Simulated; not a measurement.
**SiTe2 (CdCl2 (3R octahedral) bulk): the dielectric function from several functionals**

How does SiTe2 (CdCl2 (3R octahedral) bulk) absorb light if electrons and holes don't interact? The runs, in order: optics with PBE on 6×6×6; optics with r2SCAN on 6×6×6.

Computed with an electronic-structure code (plane waves, PAW; no local fields, no excitons, unless a step's input says otherwise).

2 further runs of the same task are left out: 2 that didn't finish.

## (1) The starting structure

The structure is trigonal, space group R-3m (No. 166). Conventional cell: a = 3.775 Å, b = 3.775 Å, c = 20.638 Å, α = 90.00°, β = 90.00°, γ = 120.00°. Si (site symmetry -3m) has 6 Te at 2.71 Å as nearest neighbours. Te (site symmetry 3m) is surrounded by 3 Si at 2.71 Å.

Structure file:

```
Si Te
1.0
     1.88769    1.08986    6.87919
    -1.88769    1.08986    6.87919
     0.00000   -2.17972    6.87919
Si Te
1 2
Direct
  0.00000 0.00000 0.00000
  0.25520 0.25520 0.25520
  0.74480 0.74480 0.74480
```

Cell and atoms come from an earlier r2SCAN+rVV10 relaxation. No run includes spin-orbit coupling, which matters for Te.

## (2) Optics, PBE

input.yaml

```yaml
crystal:
  lattice:
    - [1.8876949137, 1.0898611666, 6.8791869374]
    - [-1.8876949137, 1.0898611666, 6.8791869374]
    - [0.0, -2.1797223331, 6.8791869374]
  atoms:
    - { symbol: Si, position: [0.0, 0.0, 0.0] }
    - { symbol: Te, position: [0.2551965255, 0.2551965255, 0.2551965255] }
    - { symbol: Te, position: [0.7448034745, 0.7448034745, 0.7448034745] }
kpoints:
  mp_grid: { grid: [6, 6, 6] }
hamiltonian:
  xc: pbe
scf:
  occupations: { method: fermi_dirac, width: 0.02 }
output:
  optics:
    e_range: [0, 12]
    de: 0.05
    sigma: 0.1
    bands: { spectra_wanted_up_to: 12 }
```

Run with:

```console
$ dft run input.yaml --threads 4 --pin off --max-ram 3686MiB --backend cpu --events-out ev --progress --plain --runs-dir out
```

The log of the run:

```text
Warning: RAYON_NUM_THREADS=4 ignored (pool sized by the plan → 4); use --threads N
basis.fft_grid_basis auto: the FFT boxes are laid along the combinations [[1, 0, -1], [0, 1, -1], [0, 0, 1]] of the cell's own vectors, 3.775, 3.775 and 7.216 Å long. The dense box has 27×27×50 points. Along the cell's own vectors, as sized, it would have 50×50×50, 3.43 times as many. Of the 12 symmetry operations that the crystal satisfies within crystal.symmetry.tolerance (time reversal apart; of a slab, those that keep its plane) the dense box along the cell's own vectors carries 12, and the one as laid loses 8 of those. basis.fft_grid_basis: typed keeps the cell's own vectors: state it where this run's energies or levels are differenced outside the engine with another run's, or held beside a run that keeps those vectors.
Engine: dft, aarch64-unknown-linux-gnu
Pseudopotentials: kind: paw
Pseudopotential: Si, paw, valence charge 4, recommended cutoff 420 eV (normal), Si.paw
Pseudopotential: Te, paw, valence charge 16, recommended cutoff 420 eV (normal), Te.paw
Functional definition: PBE
  parameter kappa = 0.804
  parameter beta = 0.06672455060314922
  exchange = pbe_x(kappa = kappa, mu = beta*pi^2/3)
  correlation = pbe_c(beta = beta)
Crystal: 3 atoms, lattice volume = 84.916 Å³
Basis set: ecut = 420 eV, 1661 PW (Γ), FFT grids on a1−a3, a2−a3, a3
Bands: 22, of which v1, the nominal top of the filled ones, is band 18 counted from 1 (17 counted from 0)
Symmetry: 12 space group operations
Space group: R-3m (ITA 166), of the structure as read, at distance tolerance 4.4e-5 Å
k-points: 32 of 216
Non-local potential: Si, projectors of the file, l = 0: 2, l = 1: 2, l = 2: 2
Non-local potential: Te, projectors of the file, l = 0: 2, l = 1: 2, l = 2: 2, l = 3: 2
PAW form: soft (Blöchl's): semilocal exchange-correlation on the pseudo side does not see the compensation charge
PAW one-centre angular grid: Si, 110 points (default); XC on 64 Gauss nodes
PAW one-centre angular grid: Te, 590 points (default); XC on 64 Gauss nodes
Initial density: superposition of atomic densities (neutral atoms: chi_scale 0, normalization atom), corrected by the library's trained network
Initial wavefunctions: pseudopotential atomic-orbital guess
Functional: x = pbe(κ = 0.804, μ = 0.2195149727645171), c = pbe(β = 0.06672455060314922)
SCF iter   1: F=—  HF=-14595.564669 eV  |F-HF|=—  |Δ(HF+E_count)|=         —  Δρ=2.42e-3  dr2=8.08e-3  ethr=1.77e-3  ⟨swp⟩=7.0  Hψ=3665  notcnv=0
preconditioner: auto → LDOS  [insulator: Δε(μ)=0.055 eV  Ē_g=8.500 eV  σ=0.020 eV  W_gap=0.59  n_scr=22 (ndim 8)  ℏωp=16.1 eV  f_vac=0.028  D(μ)=1.56/eV (n_scr^D=2)  ε∞_Penn≈4.6  β→1.0]
SCF iter   2: F=—  HF=-14595.563239 eV  |F-HF|=—  |Δ(HF+E_count)|=   1.43e-3  Δρ=6.97e-4  dr2=4.53e-4  ethr=2.24e-5  ⟨swp⟩=3.7  Hψ=1707  notcnv=0
SCF iter   3: F=—  HF=-14595.563185 eV  |F-HF|=—  |Δ(HF+E_count)|=   5.43e-5  Δρ=2.53e-4  dr2=6.74e-5  ethr=1.26e-6  ⟨swp⟩=2.0  Hψ=1283  notcnv=0
SCF iter   4: F=—  HF=-14595.563171 eV  |F-HF|=—  |Δ(HF+E_count)|=   1.37e-5  Δρ=9.75e-5  dr2=9.71e-6  ethr=1.87e-7  ⟨swp⟩=2.0  Hψ=1283  notcnv=0
SCF iter   5: F=—  HF=-14595.563166 eV  |F-HF|=—  |Δ(HF+E_count)|=   5.43e-6  Δρ=3.11e-5  dr2=1.59e-6  ethr=2.70e-8  ⟨swp⟩=2.0  Hψ=1281  notcnv=0
SCF iter   6: F=—  HF=-14595.563167 eV  |F-HF|=—  |Δ(HF+E_count)|=   1.05e-6  Δρ=7.83e-6  dr2=4.19e-8  ethr=4.42e-9  ⟨swp⟩=3.2  Hψ=1259  notcnv=0
SCF iter   7: F=—  HF=-14595.563167 eV  |F-HF|=—  |Δ(HF+E_count)|=   6.70e-9  Δρ=1.35e-6  dr2=1.31e-9  ethr=1.16e-10  ⟨swp⟩=2.0  Hψ=1286  notcnv=0
SCF iter   8: F=—  HF=-14595.563167 eV  |F-HF|=—  |Δ(HF+E_count)|=   1.51e-9  Δρ=2.69e-7  dr2=5.61e-11  ethr=3.65e-12  ⟨swp⟩=2.1  Hψ=998  notcnv=0
SCF iter   9: F=-14595.563167 eV  HF=-14595.563167 eV  |F-HF|=1.82e-12  |Δ(HF+E_count)|=  8.19e-11  Δρ=3.43e-8  dr2=1.02e-12  ethr=1.00e-12  ⟨swp⟩=3.1  Hψ=1669  notcnv=0
SCF 1 converged in 9 iterations: F = -14595.563167 eV  dr2 = 1.02e-12
NSCF: frozen V_eff on 32 k-points
Optics k sum: 0 of 32 k-points
[...]
output.optics: what the bands over the 43 summed would add to eps1, eps2 and the energy-loss function is held between a lower and an upper bound (7 Lanczos steps). eps1, eps2 and their loss function (loss_summed_bands) are given on every row as the summed bands alone make them. Along an axis, on a row where the two bounds hold the loss function to about 1 % of the greater of itself and 0.5 % of |1/eps|, its cell (loss_completed) is given, with the completed eps1 and eps2 that it is formed of (a cell that is left empty reads nan in the table and null in the record). The two bounds hold it so along every axis on all 240 rows up to 12.000 eV. The run works to bound the rows up to 12.000 eV and no higher ones: a peak of the loss function over that energy may be left empty with no warning. To have the run work for it, set output.optics.bands.spectra_wanted_up_to to a higher energy. perfect_screening_sum, loss_f_sum_n_eff and, beside carriers, perfect_screening_limit are those of loss_summed_bands: over the bounded function the two sums would run over rows that are not all bounded, and lack what the bands left out lay past the top of the energy grid. Bounded is said of the bands left out alone, which are those that the basis at basis.ecutwfc holds: it says nothing of that cutoff, of the k-point mesh, of what the sum inside its cells errs by (eps2_relative_error), of the factors of all_electron_strengths, nor of how far the SCF is converged. The bands left out are taken at the k-points, and what their mean over the points' cells stands off that by is in neither bound: the run's estimate of it, which the test of a row counts in, is 0.04 % of |eps| at the most among the values given; where the mean stood off by over 0.5 % the points' spread read 0.1 to 3 times that
SCF converged after 9 iterations
Free energy (F): -14595.563167 eV
Harris-Foulkes:  -14595.563167 eV  (|F-HF|=1.82e-12)
Internal energy: -14595.560803 eV  (E = F + TS)
E sigma→0 (E₀):  -14595.561985 eV
Entropy (-TS):   -0.002364 eV (-0.788 meV/atom)
Fermi energy:    8.398843 eV
--- Per-component energies (eV) ---
  E_band       = -517.690924
  E_kinetic    = 402.267889
  E_local      = -2739.407523  (includes V_loc(G=0)·N_el)
  E_nonlocal   = -595.694860
  E_hartree    = 1716.457245
  E_xc         = -304.045707
  E_vxc        = -255.444317  (∫ρ·V_xc dr)
  E_paw        = -9837.176568  (= ΣΔE_a)
  E_vpaw       = -762.326208  (= ΣTr[D̂ρ^β])
  E_aug_tail   = -0.000400  (compensation charges beyond the density's cutoff)
  E_ewald      = -3237.960879
  E_smearing   = -0.002364  (= −TS)
  E_closure    = 0.000000  (closes the sum)
  Σ components = -14595.563167   (vs F -14595.563167, Δ=0.00e0)
--- Band table (eV; the first three rows and the last of 32) ---
  k-point 0: bands = ["-28.3554", "-28.3554", "-28.3550", "-28.3550", "-28.3007", "-28.3007", "-28.2979", "-28.2979", "-28.2850", "-28.2831", "-5.1863", "-3.1843", "1.7547", "7.4435", "7.7653", "7.7653", "8.2798", "8.2798", "9.3580", "11.5719", "11.6260", "11.6260"]
  k-point 1: bands = ["-28.3554", "-28.3550", "-28.3531", "-28.3528", "-28.3014", "-28.3009", "-28.2989", "-28.2981", "-28.2837", "-28.2821", "-4.8445", "-2.9486", "1.9251", "5.3284", "6.6257", "6.8128", "7.5148", "8.4241", "10.0958", "11.5739", "12.1472", "12.8143"]
  k-point 2: bands = ["-28.3555", "-28.3550", "-28.3486", "-28.3484", "-28.3030", "-28.3014", "-28.3009", "-28.2985", "-28.2809", "-28.2799", "-3.8801", "-2.4432", "1.4388", "3.6370", "4.8797", "5.9025", "7.1590", "7.9236", "8.6512", "11.4776", "12.7238", "12.9600"]
  k-point 31: bands = ["-28.3553", "-28.3553", "-28.3550", "-28.3550", "-28.3003", "-28.3003", "-28.2983", "-28.2983", "-28.2845", "-28.2837", "-5.0896", "-3.4455", "2.6514", "5.5732", "7.7076", "7.7076", "8.3601", "8.3601", "10.2536", "11.4139", "11.5889", "11.5889"]
```

It took 70 s on 4 threads of Arm Neoverse V2, shared host; peak memory 0.93 GiB.

optics.tsv begins:

```
# eps2_relative_error = 0.0019
# drude_weight_relative_error = 0.0500
# drude_damping_ev = 0e0
# drude_plasma_energy_squared_ev2(xx yy zz xy xz yz) = 22.813894 22.813894 2.613747 0.000000 0.000000 -0.000000
# drude_plasma_energy_ev(xx yy zz) = 4.776389 4.776389 1.616709
# f_sum_n_eff(xx yy zz) = 19.437988 19.437988 19.421645 of n_electrons = 36.000000
# n_bands = 43
# n_bands_set_by = photon_energy
# valid_up_to_ev = 18.336145
```

The dielectric function from optics.tsv (yy equals xx), one row in 8 (narrow peaks fall between the rows):

```
E (eV)  ε₂ xx  ε₂ zz     ε₁ xx     ε₁ zz
  0.05  48.60   0.10  -8975.50  -1032.50
  0.45  27.99   0.87   -121.31      0.12
  0.85  10.98   1.64    -27.92      9.17
  1.25   6.07   1.92     -5.32     11.34
  1.65   6.47   2.91      5.39     13.05
  2.05  13.55   7.38      6.94     11.54
  2.45   8.11   2.40     10.44     12.94
  2.85  14.65   6.21      7.23     14.49
  3.25  17.45   8.70      8.77     16.15
  3.65  18.94  11.51      3.99     16.24
  4.05  19.30  19.38     -2.10     20.81
  4.45  13.78  28.30     -6.63      0.22
  4.85  10.73  18.68     -7.14     -5.96
  5.25   7.03  11.68     -6.26     -5.97
  5.65   5.58  10.04     -4.27     -3.71
  6.05   5.69   9.81     -4.42     -3.98
  6.45   4.79   8.73     -3.75     -4.68
  6.85   4.11   6.77     -3.52     -5.15
  7.25   3.96   5.27     -3.35     -5.05
  7.65   3.07   4.71     -3.46     -4.63
  8.05   2.40   3.59     -2.91     -4.30
  8.45   2.26   2.91     -2.58     -4.32
  8.85   1.89   1.98     -2.25     -3.72
  9.25   1.78   1.53     -2.08     -3.19
  9.65   1.42   1.15     -1.97     -2.75
 10.05   1.18   0.98     -1.67     -2.18
 10.45   1.12   0.93     -1.32     -1.90
 10.85   1.17   0.79     -1.19     -1.72
 11.25   1.14   0.67     -1.09     -1.43
 11.65   1.10   0.66     -1.14     -1.23
```

Tallest peaks of ε₂ (mean of the periodic axes): 65.9 at 0.20 eV, 13.1 at 0.65 eV, 22.4 at 4.25 eV. The bands are partly filled, so the low end hangs on the mesh and the damping.

## (3) Optics, r2SCAN

input.yaml, as its differences from that of step 2:

```diff
@@ -12,3 +12,3 @@
 hamiltonian:
-  xc: pbe
+  xc: r2scan
 scf:
```

Run with:

```console
$ dft run input.yaml --threads 4 --pin off --max-ram 3686MiB --backend cpu --events-out ev --progress --plain --runs-dir out
```

The log of the run:

```text
Warning: RAYON_NUM_THREADS=4 ignored (pool sized by the plan → 4); use --threads N
basis.fft_grid_basis auto: the FFT boxes are laid along the combinations [[1, 0, -1], [0, 1, -1], [0, 0, 1]] of the cell's own vectors, 3.775, 3.775 and 7.216 Å long. The dense box has 30×30×54 points. Along the cell's own vectors, as sized, it would have 54×54×54, 3.24 times as many. Of the 12 symmetry operations that the crystal satisfies within crystal.symmetry.tolerance (time reversal apart; of a slab, those that keep its plane) the dense box along the cell's own vectors carries 12, and the one as laid loses 8 of those. basis.fft_grid_basis: typed keeps the cell's own vectors: state it where this run's energies or levels are differenced outside the engine with another run's, or held beside a run that keeps those vectors.
[... 2 set-up lines as earlier in the session ...]
Pseudopotential: Si, paw, valence charge 4, recommended cutoff 500 eV (meta_gga), Si.paw
Pseudopotential: Te, paw, valence charge 16, recommended cutoff 500 eV (meta_gga), Te.paw
Functional definition: r2SCAN
  parameter k0 = 0.174
  parameter k1 = 0.065
  parameter a1 = 4.9479
  exchange = r2scan_x(k0 = k0, k1 = k1, a1 = a1)
  correlation = r2scan_c
Crystal: 3 atoms, lattice volume = 84.916 Å³
Basis set: ecut = 500 eV, 2155 PW (Γ), FFT grids on a1−a3, a2−a3, a3, exchange–correlation on 120×120×216 points (64 copies of the dense FFT grid, shifted against one another)
Bands: 22, of which v1, the nominal top of the filled ones, is band 18 counted from 1 (17 counted from 0)
[... 2 set-up lines as earlier in the session ...]
k-points: 32 of 216
[... 3 set-up lines as earlier in the session ...]
PAW frozen core: Si, regenerated for the run's functional (the file was generated under x = pbe(κ = 0.804, μ = 0.2195149727645171), c = pbe(β = 0.06672455060314922))
PAW frozen core: Te, regenerated for the run's functional (the file was generated under x = pbe(κ = 0.804, μ = 0.2195149727645171), c = pbe(β = 0.06672455060314922))
PAW one-centre angular grid: Si, 302 points (default); XC on 160 Gauss nodes
PAW one-centre angular grid: Te, 590 points (default); XC on 160 Gauss nodes
[... 2 set-up lines as earlier in the session ...]
Functional: x = r2scan, c = r2scan; τ floored in thin density (d = 2e-4 eV/Å³)
SCF iter   1: F=—  HF=-14628.515358 eV  |F-HF|=—  |Δ(HF+E_count)|=         —  Δρ=3.56e-3  dr2=1.68e-2  dr2_τ=6.16e-3  ethr=1.77e-3  ⟨swp⟩=7.0  Hψ=3682  notcnv=0
preconditioner: auto → LDOS  [insulator: Δε(μ)=0.066 eV  Ē_g=9.035 eV  σ=0.020 eV  W_gap=0.59  n_scr=22 (ndim 8)  ℏωp=16.1 eV  f_vac=0.027  D(μ)=2.41/eV (n_scr^D=16)  ε∞_Penn≈4.2  β→1.0]
SCF iter   2: F=—  HF=-14628.548904 eV  |F-HF|=—  |Δ(HF+E_count)|=   3.35e-2  Δρ=6.46e-4  dr2=3.14e-4  dr2_τ=1.83e-5  ethr=4.67e-5  ⟨swp⟩=3.0  Hψ=1458  notcnv=0
SCF iter   3: F=—  HF=-14628.549300 eV  |F-HF|=—  |Δ(HF+E_count)|=   3.96e-4  Δρ=3.05e-4  dr2=1.49e-4  dr2_τ=2.89e-6  ethr=8.73e-7  ⟨swp⟩=2.0  Hψ=1405  notcnv=0
SCF iter   4: F=—  HF=-14628.549272 eV  |F-HF|=—  |Δ(HF+E_count)|=   2.84e-5  Δρ=1.16e-4  dr2=1.22e-5  dr2_τ=4.90e-7  ethr=4.13e-7  ⟨swp⟩=2.0  Hψ=1282  notcnv=0
SCF iter   5: F=—  HF=-14628.549269 eV  |F-HF|=—  |Δ(HF+E_count)|=   2.94e-6  Δρ=1.88e-5  dr2=2.16e-7  dr2_τ=1.09e-8  ethr=3.39e-8  ⟨swp⟩=2.0  Hψ=1282  notcnv=0
SCF iter   6: F=—  HF=-14628.549267 eV  |F-HF|=—  |Δ(HF+E_count)|=   1.46e-6  Δρ=4.90e-6  dr2=2.58e-8  dr2_τ=4.39e-10  ethr=5.99e-10  ⟨swp⟩=2.0  Hψ=1286  notcnv=0
SCF iter   7: F=—  HF=-14628.549267 eV  |F-HF|=—  |Δ(HF+E_count)|=   1.80e-8  Δρ=1.21e-6  dr2=1.39e-9  dr2_τ=3.51e-11  ethr=7.16e-11  ⟨swp⟩=3.0  Hψ=1291  notcnv=0
SCF iter   8: F=—  HF=-14628.549267 eV  |F-HF|=—  |Δ(HF+E_count)|=   1.47e-9  Δρ=1.33e-7  dr2=3.04e-11  dr2_τ=3.79e-13  ethr=3.87e-12  ⟨swp⟩=3.0  Hψ=1345  notcnv=0
SCF iter   9: F=-14628.549267 eV  HF=-14628.549267 eV  |F-HF|=3.64e-12  |Δ(HF+E_count)|=  2.00e-11  Δρ=2.34e-8  dr2=3.95e-13  dr2_τ=1.23e-14  ethr=1.00e-12  ⟨swp⟩=3.2  Hψ=1625  notcnv=0
SCF 1 converged in 9 iterations: F = -14628.549267 eV  dr2 = 3.95e-13
NSCF: frozen V_eff on 32 k-points
Optics k sum: 0 of 32 k-points
[...]
output.optics: what the bands over the 43 summed would add to eps1, eps2 and the energy-loss function is held between a lower and an upper bound (8 Lanczos steps). eps1, eps2 and their loss function (loss_summed_bands) are given on every row as the summed bands alone make them. Along an axis, on a row where the two bounds hold the loss function to about 1 % of the greater of itself and 0.5 % of |1/eps|, its cell (loss_completed) is given, with the completed eps1 and eps2 that it is formed of (a cell that is left empty reads nan in the table and null in the record). The two bounds hold it so along every axis on all 240 rows up to 12.000 eV. The run works to bound the rows up to 12.000 eV and no higher ones: a peak of the loss function over that energy may be left empty with no warning. To have the run work for it, set output.optics.bands.spectra_wanted_up_to to a higher energy. perfect_screening_sum, loss_f_sum_n_eff and, beside carriers, perfect_screening_limit are those of loss_summed_bands: over the bounded function the two sums would run over rows that are not all bounded, and lack what the bands left out lay past the top of the energy grid. Bounded is said of the bands left out alone, which are those that the basis at basis.ecutwfc holds: it says nothing of that cutoff, of the k-point mesh, of what the sum inside its cells errs by (eps2_relative_error), of the factors of all_electron_strengths, nor of how far the SCF is converged. The bands left out are taken at the k-points, and what their mean over the points' cells stands off that by is in neither bound: the run's estimate of it, which the test of a row counts in, is 0.08 % of |eps| at the most among the values given; where the mean stood off by over 0.5 % the points' spread read 0.1 to 3 times that
SCF converged after 9 iterations
Free energy (F): -14628.549267 eV
Harris-Foulkes:  -14628.549267 eV  (|F-HF|=3.64e-12)
Internal energy: -14628.546154 eV  (E = F + TS)
E sigma→0 (E₀):  -14628.547711 eV
Entropy (-TS):   -0.003113 eV (-1.038 meV/atom)
Fermi energy:    8.275611 eV
--- Per-component energies (eV) ---
  E_band       = -542.954442
  E_kinetic    = 402.103714
  E_local      = -2739.057267  (includes V_loc(G=0)·N_el)
  E_nonlocal   = -597.145144
  E_hartree    = 1717.190628
  E_xc         = -281.980784
  E_vxc        = -273.528613  (∫ρ·V_xc dr)
  E_paw        = -9892.189622  (= ΣΔE_a)
  E_vpaw       = -785.420636  (= ΣTr[D̂ρ^β])
  E_aug_tail   = -0.000080  (compensation charges beyond the density's cutoff)
  E_vtau       = 15.712331  (kinetic-family band-sum trace: ∫τ·v_τ [+ j·A + Jᵃ·Aᵃ] dr)
  E_ewald      = -3237.960879
  E_core_change = 0.493278  (= ΣΔE_core)
  E_smearing   = -0.003113  (= −TS)
  E_closure    = -0.000000  (closes the sum)
  Σ components = -14628.549267   (vs F -14628.549267, Δ=0.00e0)
--- Band table (eV; the first three rows and the last of 32) ---
  k-point 0: bands = ["-29.3365", "-29.3365", "-29.3359", "-29.3359", "-29.2832", "-29.2832", "-29.2799", "-29.2799", "-29.2657", "-29.2635", "-5.9145", "-3.7579", "1.3927", "7.2221", "7.5559", "7.5559", "8.1096", "8.1096", "9.6084", "11.6765", "11.6765", "11.8576"]
  k-point 1: bands = ["-29.3365", "-29.3358", "-29.3339", "-29.3334", "-29.2840", "-29.2835", "-29.2810", "-29.2801", "-29.2642", "-29.2623", "-5.5523", "-3.5065", "1.5754", "5.0639", "6.4419", "6.5629", "7.3145", "8.2569", "10.1723", "11.8359", "12.2309", "13.0334"]
  k-point 2: bands = ["-29.3367", "-29.3359", "-29.3288", "-29.3284", "-29.2858", "-29.2840", "-29.2833", "-29.2806", "-29.2611", "-29.2599", "-4.5266", "-2.9655", "1.0452", "3.3019", "4.6048", "5.6060", "6.9549", "7.7382", "8.6867", "11.6352", "12.9911", "13.0955"]
  k-point 31: bands = ["-29.3364", "-29.3364", "-29.3359", "-29.3359", "-29.2827", "-29.2827", "-29.2804", "-29.2804", "-29.2651", "-29.2641", "-5.8165", "-4.0310", "2.3566", "5.3130", "7.4961", "7.4961", "8.1932", "8.1932", "10.4751", "11.6373", "11.6373", "11.7247"]
```

Run time: 81 s. Hardware: 4 threads of Arm Neoverse V2, shared host; peak memory 1.1 GiB.

optics.tsv begins:

```
# eps2_relative_error = 0.0019
# drude_weight_relative_error = 0.0331
# drude_damping_ev = 0e0
# drude_plasma_energy_squared_ev2(xx yy zz xy xz yz) = 19.164649 19.164649 2.797134 0.000000 0.000000 -0.000000
# drude_plasma_energy_ev(xx yy zz) = 4.377745 4.377745 1.672464
# f_sum_n_eff(xx yy zz) = 20.499888 20.499888 20.486922 of n_electrons = 36.000000
# n_bands = 43
# n_bands_set_by = photon_energy
# valid_up_to_ev = 19.054188
```

The dielectric function from optics.tsv (yy equals xx), one row in 15 (narrow peaks fall between the rows):

```
E (eV)  ε₂ xx  ε₂ zz     ε₁ xx     ε₁ zz
  0.05  28.61   0.05  -7571.20  -1107.90
  0.80   9.43   0.89    -21.57      7.02
  1.55   4.28   1.71      3.57     10.41
  2.30  11.32   5.27      9.29     10.67
  3.05  15.12   4.88      9.84     13.72
  3.80  16.94   9.14      5.21     14.09
  4.55  17.17  26.27     -4.48     15.91
  5.30   9.75  16.49     -6.36     -4.83
  6.05   5.38   9.41     -4.18     -3.31
  6.80   4.56   7.92     -3.14     -3.19
  7.55   3.83   6.01     -2.76     -4.74
  8.30   2.75   4.12     -3.03     -4.32
  9.05   2.15   2.75     -2.29     -3.99
  9.80   1.78   1.54     -1.87     -3.03
 10.55   1.27   0.97     -1.56     -2.16
 11.30   1.21   0.92     -1.10     -1.65
```

Tallest peaks of ε₂ (mean of the periodic axes): 39.6 at 0.20 eV, 15.1 at 3.60 eV, 20.2 at 4.55 eV. The bands are partly filled, so the low end hangs on the mesh and the damping.

## (4) The levels side by side

| level | mesh | tallest peak of ε₂ | time |
| --- | --- | --- | --- |
| PBE | 6×6×6 | 65.9 at 0.20 eV | 70 s |
| r2SCAN | 6×6×6 | 39.6 at 0.20 eV | 81 s |

## (5) What came out

| quantity | value |
| --- | --- |
| tallest peak of ε₂, PBE | 65.9 at 0.20 eV |
| tallest peak of ε₂, r2SCAN | 39.6 at 0.20 eV |

The bands overlap (by 0.7 to 0.8 eV on the mesh), so no ε∞ is quoted there; free carriers add a Drude term, which without damping shows in ε₁ alone. For such bands the peaks and the Drude weight on a 6×6×6 mesh aren't converged.
